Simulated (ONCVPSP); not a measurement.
# How the fcfact shapes an ONCV potential for Os

One potential is built and tested. Then the fcfact is changed, to learn what it costs or gains.

The numbers are computed with ONCVPSP 4.0.1 (PBEsol, scalar-relativistic, spin-unpolarised reference atom).

1 further run of the same task is left out (it didn't finish).

## (1) Settings

Typed settings, in words:

- element: osmium (Os, Z = 76)
- type: optimised norm-conserving Vanderbilt (ONCV)
- frozen core: [Kr] 4d10 4f14
- valence charge: 16
- reference configuration: 5s2 5p6 5d6 6s1 (charge +1)
- partial waves: 5s+6s: rc 1.85 bohr, ncon 4, nbas 8, qcut 7.4 1/bohr, 3 projectors, debl 0.7 Ha; 5p: rc 1.60 bohr, ncon 4, nbas 7, qcut 10.4 1/bohr, 1 projector; 5d: rc 1.60 bohr, ncon 4, nbas 9, qcut 9.3 1/bohr, local
- local potential: the d channel
- core correction: Teter function, fcfact 2.25, rcfact 1.4

The outer shells as boxes (Hund's rule for the drawing; the calculation is spin-unpolarised):

```
[Kr] core
4d [↑↓][↑↓][↑↓][↑↓][↑↓]
4f [↑↓][↑↓][↑↓][↑↓][↑↓][↑↓][↑↓]
5s [↑↓]
5p [↑↓][↑↓][↑↓]
5d [↑↓][↑ ][↑ ][↑ ][↑ ]
6s [↑ ]
```

The nodes and maxima of the atom's own shells, from an earlier all-electron run, set the scale for the radii.

All-electron outer shells of the reference configuration (PBEsol, scalar-relativistic, ld1.x):

```json
{"shell": "5s", "level (eV)": "-99.66", "outermost node (bohr)": "0.51", "outermost maximum (bohr)": "0.91"}
{"shell": "4f", "level (eV)": "-60.07", "outermost node (bohr)": "–", "outermost maximum (bohr)": "0.40"}
{"shell": "5p", "level (eV)": "-58.95", "outermost node (bohr)": "0.55", "outermost maximum (bohr)": "1.03"}
{"shell": "5d", "level (eV)": "-14.18", "outermost node (bohr)": "0.60", "outermost maximum (bohr)": "1.36"}
{"shell": "6s", "level (eV)": "-13.19", "outermost node (bohr)": "1.20", "outermost maximum (bohr)": "2.39"}
{"shell": "6p", "level (eV)": "-7.06", "outermost node (bohr)": "1.42", "outermost maximum (bohr)": "3.10"}
```

## (2) Generation of the first potential

File Os.dat:

```
# ATOM AND REFERENCE CONFIGURATION
# atsym  z   nc   nv     iexc    psfile
  Os 76.00   10    4  -116133      upf
#
#   n    l    f
    1    0    2.00
    2    0    2.00
    2    1    6.00
    3    0    2.00
    3    1    6.00
    3    2   10.00
    4    0    2.00
    4    1    6.00
    4    2   10.00
    4    3   14.00
    5    0    2.00
    5    1    6.00
    5    2    6.00
    6    0    1.00
#
# PSEUDOPOTENTIAL AND OPTIMIZATION
# lmax
    2
#
#   l,   rc,      ep,       ncon, nbas, qcut
    0    1.85    0.00    4    8    7.40
    1    1.60    0.00    4    7   10.40
    2    1.60    0.00    4    9    9.30
#
# LOCAL POTENTIAL
# lloc, lpopt,  rc(5),   dvloc0
    2    5    1.60    0.00
#
# VANDERBILT-KLEINMAN-BYLANDER PROJECTORs
# l, nproj, debl
    0    3    0.70
    1    1    2.60
    2    0    1.50
#
# MODEL CORE CHARGE
# icmod, fcfact, rcfact
    3    2.25    1.40
#
# LOG DERIVATIVE ANALYSIS
# epsh1, epsh2, depsh
   -5.00    5.00    0.04
#
# OUTPUT GRID
# rlmax, drl
    6.00    0.01
#
# TEST CONFIGURATIONS
# ncnf
    4
# nvcnf
#   n    l    f
    4
    5    0    2.00
    5    1    6.00
    5    2    6.00
    6    0    2.00
#
    4
    5    0    2.00
    5    1    6.00
    5    2    6.00
    6    0    0.00
#
    4
    5    0    2.00
    5    1    6.00
    5    2    5.00
    6    0    0.00
#
    4
    5    0    2.00
    5    1    6.00
    5    2    6.50
    6    0    1.50
#
```

Started as:

```
$ oncvpsp.x < Os.dat > Os.out
```

What the program wrote to Os.out (without the consistency checks and plot data):

```text
ONCVPSP  (Optimized Norm-Conservinng Vanderbilt PSeudopotential)
scalar-relativistic version 4.0.1

#   n    l    f        energy (Ha)
    1    0    2.00    -2.7143858E+03
    2    0    2.00    -4.7298815E+02
    2    1    6.00    -4.1190031E+02
    3    0    2.00    -1.1029048E+02
    3    1    6.00    -9.2357778E+01
    3    2   10.00    -7.2328190E+01
    4    0    2.00    -2.3496341E+01
    4    1    6.00    -1.7614886E+01
    4    2   10.00    -1.0317267E+01
    4    3   14.00    -2.2075223E+00
    5    0    2.00    -3.6625418E+00
    5    1    6.00    -2.1664893E+00
    5    2    6.00    -5.2123334E-01
    6    0    1.00    -4.8468018E-01

Reference configufation results
  iterations    27
  all-electron total energy (Ha)   -1.72485550D+04

Begin loop to  construct optimized pseudo wave functions
and semi-local pseudopoentials for all angular momenta

   Wellstate for l =  0  n =  7
     eigenvalue =   0.2153
     asymptotic potential =   0.7153
     half-point radius =  5.2004

Calculating optimized projector #   1

 for l=   0

    Fraction of norm inside rc  0.983599
    Optimizing pswf for qcut=   7.40 a_B^-1,  ecut=  27.38 Ha
    Residual kinetic energy error=  2.54D-07 Ha

    Energy error per electron        Cutoff
         Ha          eV             Ha
         0.01000     0.27211       11.83
         0.00100     0.02721       17.13
         0.00010     0.00272       20.86
         0.00001     0.00027       23.52

Calculating optimized projector #   2

 for l=   0

    Fraction of norm inside rc  0.140192
    Optimizing pswf for qcut=   7.40 a_B^-1,  ecut=  27.38 Ha
    Residual kinetic energy error=  1.39D-06 Ha

    Energy error per electron        Cutoff
         Ha          eV             Ha
         0.01000     0.27211       10.56
         0.00100     0.02721       17.34
         0.00010     0.00272       21.59
         0.00001     0.00027       24.86

Calculating optimized projector #   3

 for l=   0

    Fraction of norm inside rc  0.086496
    Optimizing pswf for qcut=   7.40 a_B^-1,  ecut=  27.38 Ha
    Residual kinetic energy error=  1.38D-06 Ha

    Energy error per electron        Cutoff
         Ha          eV             Ha
         0.01000     0.27211        8.88
         0.00100     0.02721       17.09
         0.00010     0.00272       21.59
         0.00001     0.00027       24.95

Calculating optimized projector #   1

 for l=   1

    Fraction of norm inside rc  0.864521
    Optimizing pswf for qcut=  10.39 a_B^-1,  ecut=  54.00 Ha
    Residual kinetic energy error=  9.89D-08 Ha

    Energy error per electron        Cutoff
         Ha          eV             Ha
         0.01000     0.27211       22.83
         0.00100     0.02721       31.49
         0.00010     0.00272       38.16
         0.00001     0.00027       43.52

Calculating optimized projector #   1

 for l=   2

    Fraction of norm inside rc  0.491893
    Optimizing pswf for qcut=   9.30 a_B^-1,  ecut=  43.23 Ha
    Residual kinetic energy error=  7.23D-08 Ha

    Energy error per electron        Cutoff
         Ha          eV             Ha
         0.01000     0.27211       12.78
         0.00100     0.02721       16.45
         0.00010     0.00272       20.38
         0.00001     0.00027       32.75

Construct Vanderbilt / Kleinmman-Bylander projectors

B matrix Hermiticity error, ll=   0
   1   2    5.2869E-04
   1   3   -4.9557E-04
   2   3    3.5640E-05

  Orthonormal projector coefficients  7.3421E+00  1.0369E+00 -9.5121E-02

Model core correction analysis
  based on d2Exc/dn_idn_j

d2excae - all-electron derivatives

   -2.834244D-02   -2.467210D-02   -1.225282D-02   -2.020306D-03
   -2.467215D-02   -2.442755D-02   -1.562873D-02   -3.155748D-03
   -1.225288D-02   -1.562874D-02   -1.870911D-02   -1.359175D-02
   -2.020220D-03   -3.155302D-03   -1.358830D-02   -3.071135D-02

d2excps - pseudofunction derivatives with no core correction

   -5.305079D-02   -3.380381D-02   -1.481752D-02   -4.592213D-03
   -3.380455D-02   -3.195591D-02   -1.838799D-02   -3.927304D-03
   -1.481772D-02   -1.838815D-02   -1.980654D-02   -1.383925D-02
   -4.594183D-03   -3.926902D-03   -1.383575D-02   -3.100373D-02

rms 2nd derivative error    7.408584E-03

rmatch, rhocmatch    0.8790   13.3001

Teter function model core charge with specified parameters

d2excps - pseudofunction derivatives with core correction

   -3.431458D-02   -2.635155D-02   -1.261713D-02   -2.853990D-03
   -2.635161D-02   -2.687357D-02   -1.668384D-02   -3.396523D-03
   -1.261718D-02   -1.668386D-02   -1.922979D-02   -1.372099D-02
   -2.853944D-03   -3.396076D-03   -1.371749D-02   -3.083376D-02

rms 2nd derivative error    1.795969E-03

Pseudoatom total energy  -91.874215

Diagnostic tests using Vanderbilt-Kleinman-Bylander pseudopotentials
  1 or more projectors used as specified by nproj input data

   l    rcore       rmatch      e in        delta e   norm test  slope test

   0   1.8566069   1.9129775  -3.6625418   0.0000031   1.0002651   1.0002418
   0   1.8566069   1.9129775  -0.4846802   0.0000025   1.0000401   1.0000307
   0   1.8566069   1.9129775   0.2153198   0.0000162   1.0002114   1.0002114

   1   1.6083050   1.6571367  -2.1664893  -0.0000062   0.9999943   1.0000045

   2   1.6083050   1.6571367  -0.5212333   0.0000002   1.0000018   1.0000065

 Testing for bound ghosts
   n   l    E NL Schr. Eq   E Basis Diag.   E Cutoff

   1   0       -3.662539       -3.662539    102.12
   2   0       -0.484678       -0.471662    102.12

       1                      -34.259007     60.20  WARNING - GHOST(-)
   2   1       -2.166496       -2.166488     60.20

 Testing for highly-localized positive-energy ghosts
       l    <radius>/rc     E Basis Diag.   E Cutoff

Test configuration 0

   n   l     f        eae           eps        diff
   1   0  2.0000-2714.38579469
   2   0  2.0000 -472.98815390
   2   1  6.0000 -411.90030764
   3   0  2.0000 -110.29047731
   3   1  6.0000  -92.35777797
   3   2 10.0000  -72.32819008
   4   0  2.0000  -23.49634127
   4   1  6.0000  -17.61488609
   4   2 10.0000  -10.31726651
   4   3 14.0000   -2.20752233
   5   0  2.0000   -3.66254176   -3.66253867    3.09D-06
   5   1  6.0000   -2.16648932   -2.16649553   -6.20D-06
   5   2  6.0000   -0.52123334   -0.52123318    1.62D-07
   6   0  1.0000   -0.48468018   -0.48467765    2.54D-06

    Total energies and differences
      AE_ref= -1.72485550D+04  AE_tst= -1.72485550D+04  dif=  0.00D+00
      PS_ref= -9.18742152D+01  PS_tst= -9.18742152D+01  dif=  1.14D-13
      PSP excitation error= -1.14D-13

Test configuration 1

   n   l     f        eae           eps        diff
   1   0  2.0000-2714.08824942
   2   0  2.0000 -472.69284873
   2   1  6.0000 -411.60494081
   3   0  2.0000 -109.99478727
   3   1  6.0000  -92.06208507
   3   2 10.0000  -72.03267607
   4   0  2.0000  -23.20044931
   4   1  6.0000  -17.31902489
   4   2 10.0000  -10.02151131
   4   3 14.0000   -1.91176550
   5   0  2.0000   -3.36619298   -3.36470728    1.49D-03
   5   1  6.0000   -1.86913249   -1.86893231    2.00D-04
   5   2  6.0000   -0.23100170   -0.23113252   -1.31D-04
   6   0  2.0000   -0.22739592   -0.22729048    1.05D-04

    Total energies and differences
      AE_ref= -1.72485550D+04  AE_tst= -1.72489087D+04  dif= -3.54D-01
      PS_ref= -9.18742152D+01  PS_tst= -9.22279664D+01  dif= -3.54D-01
      PSP excitation error=  6.30D-05

Test configuration 2

   n   l     f        eae           eps        diff
   1   0  2.0000-2714.72317134
   2   0  2.0000 -473.32248145
   2   1  6.0000 -412.23472805
   3   0  2.0000 -110.62501229
   3   1  6.0000  -92.69231756
   3   2 10.0000  -72.66253363
   4   0  2.0000  -23.83101156
   4   1  6.0000  -17.94950705
   4   2 10.0000  -10.65173201
   4   3 14.0000   -2.54186363
   5   0  2.0000   -3.99678512   -3.99924701   -2.46D-03
   5   1  6.0000   -2.50101650   -2.50152328   -5.07D-04
   5   2  6.0000   -0.84361046   -0.84349987    1.11D-04

    Total energies and differences
      AE_ref= -1.72485550D+04  AE_tst= -1.72479324D+04  dif=  6.23D-01
      PS_ref= -9.18742152D+01  PS_tst= -9.12513576D+01  dif=  6.23D-01
      PSP excitation error= -3.09D-04

Test configuration 3

   n   l     f        eae           eps        diff
   1   0  2.0000-2715.23058868
   2   0  2.0000 -473.83172286
   2   1  6.0000 -412.74397729
   3   0  2.0000 -111.13164275
   3   1  6.0000  -93.19895102
   3   2 10.0000  -73.16965769
   4   0  2.0000  -24.33659549
   4   1  6.0000  -18.45507724
   4   2 10.0000  -11.15731615
   4   3 14.0000   -3.04646277
   5   0  2.0000   -4.49373108   -4.49835061   -4.62D-03
   5   1  6.0000   -2.98813668   -2.98985016   -1.71D-03
   5   2  5.0000   -1.28683189   -1.28708707   -2.55D-04

    Total energies and differences
      AE_ref= -1.72485550D+04  AE_tst= -1.72468712D+04  dif=  1.68D+00
      PS_ref= -9.18742152D+01  PS_tst= -9.01898639D+01  dif=  1.68D+00
      PSP excitation error= -5.20D-04

Test configuration 4

   n   l     f        eae           eps        diff
   1   0  2.0000-2714.04312509
   2   0  2.0000 -472.64567289
   2   1  6.0000 -411.55782409
   3   0  2.0000 -109.94818637
   3   1  6.0000  -92.01548684
   3   2 10.0000  -71.98587868
   4   0  2.0000  -23.15403447
   4   1  6.0000  -17.27257398
   4   2 10.0000   -9.97495785
   4   3 14.0000   -1.86533477
   5   0  2.0000   -3.32128569   -3.32061455    6.71D-04
   5   1  6.0000   -1.82715796   -1.82694972    2.08D-04
   5   2  6.5000   -0.20139815   -0.20141853   -2.04D-05
   6   0  1.5000   -0.21380582   -0.21379686    8.97D-06

    Total energies and differences
      AE_ref= -1.72485550D+04  AE_tst= -1.72489065D+04  dif= -3.52D-01
      PS_ref= -9.18742152D+01  PS_tst= -9.22257729D+01  dif= -3.52D-01
      PSP excitation error=  5.57D-05
```

Run time: 6.4 s. Hardware: 1 thread, shared host.

All-electron and pseudo partial waves u(r) = r·R(r), from the program's wave files:

```
r (bohr)    5p AE   5p PS    5s AE   5s PS
   0.093   0.1617  0.0125   0.1127  0.1520
   0.185   0.2415  0.0512   0.2765  0.3016
   0.278  -0.3573  0.1209  -0.4630  0.4506
   0.370  -0.5698  0.2225  -0.6313  0.5927
   0.463  -0.3566  0.3562  -0.2617  0.7261
   0.555   0.0318  0.5102   0.2592  0.8422
   0.648   0.4229  0.6725   0.7106  0.9371
   0.740   0.7278  0.8214   1.0065  1.0031
   0.833   0.9333  0.9426   1.1569  1.0378
   0.925   1.0441  1.0218   1.1915  1.0393
   1.018   1.0816  1.0561   1.1476  1.0090
   1.110   1.0656  1.0475   1.0576  0.9520
   1.203   1.0135  1.0039   0.9432  0.8733
   1.295   0.9406  0.9368   0.8229  0.7821
   1.388   0.8560  0.8550   0.7043  0.6837
   1.480   0.7686  0.7685   0.5956  0.5868
   1.573   0.6817  0.6817   0.4974  0.4945
   1.665   0.5999  0.5999   0.4126  0.4119
   1.758   0.5234  0.5234   0.3392  0.3391
   1.850   0.4547  0.4547   0.2778  0.2778
   1.943   0.3925  0.3925   0.2260  0.2259
   2.035   0.3380  0.3380   0.1835  0.1835
   2.128   0.2895  0.2895   0.1481  0.1481
   2.220   0.2477  0.2477   0.1195  0.1195
   2.313   0.2111  0.2111   0.0960  0.0960
   2.405   0.1797  0.1797   0.0771  0.0771
```

Densities times 4π (e/bohr³); a dash where the program caps the true core:

```
r (bohr)  pseudo valence  true core  model core
   0.093           5.739          –       29.39
   0.278           6.782          –       25.45
   0.463           9.346          –       19.01
   0.648            12.4          –       12.14
   0.833           13.37      19.07        6.53
   1.018           11.31      4.734       2.882
   1.203           7.873      1.339      0.9988
   1.388           4.877     0.4179      0.2497
   1.573           2.905     0.1394     0.03658
   1.758           1.752    0.04872     0.00126
   1.943           1.091    0.01764   0.0003834
   2.128          0.7031   0.006562   0.0005232
   2.313          0.4663   0.002496   9.155e-05
```

## (3) The configuration tests of the same run

Energies count from the reference configuration 5s2 5p6 5d6 6s1; the error is all-electron less pseudo.

| valence configuration | charge | ΔE all-electron (eV) | error AE − PS (meV) |
| --- | --- | --- | --- |
| 5s2 5p6 5d6 6s2 | 0 | -9.624 | +1.7 |
| 5s2 5p6 5d6 6s0 | +2 | 16.940 | -8.4 |
| 5s2 5p6 5d5 6s0 | +3 | 45.819 | -14 |
| 5s2 5p6 5d6.5 6s1.5 | 0 | -9.565 | +1.5 |

(Part 1 of 3 ends here.)
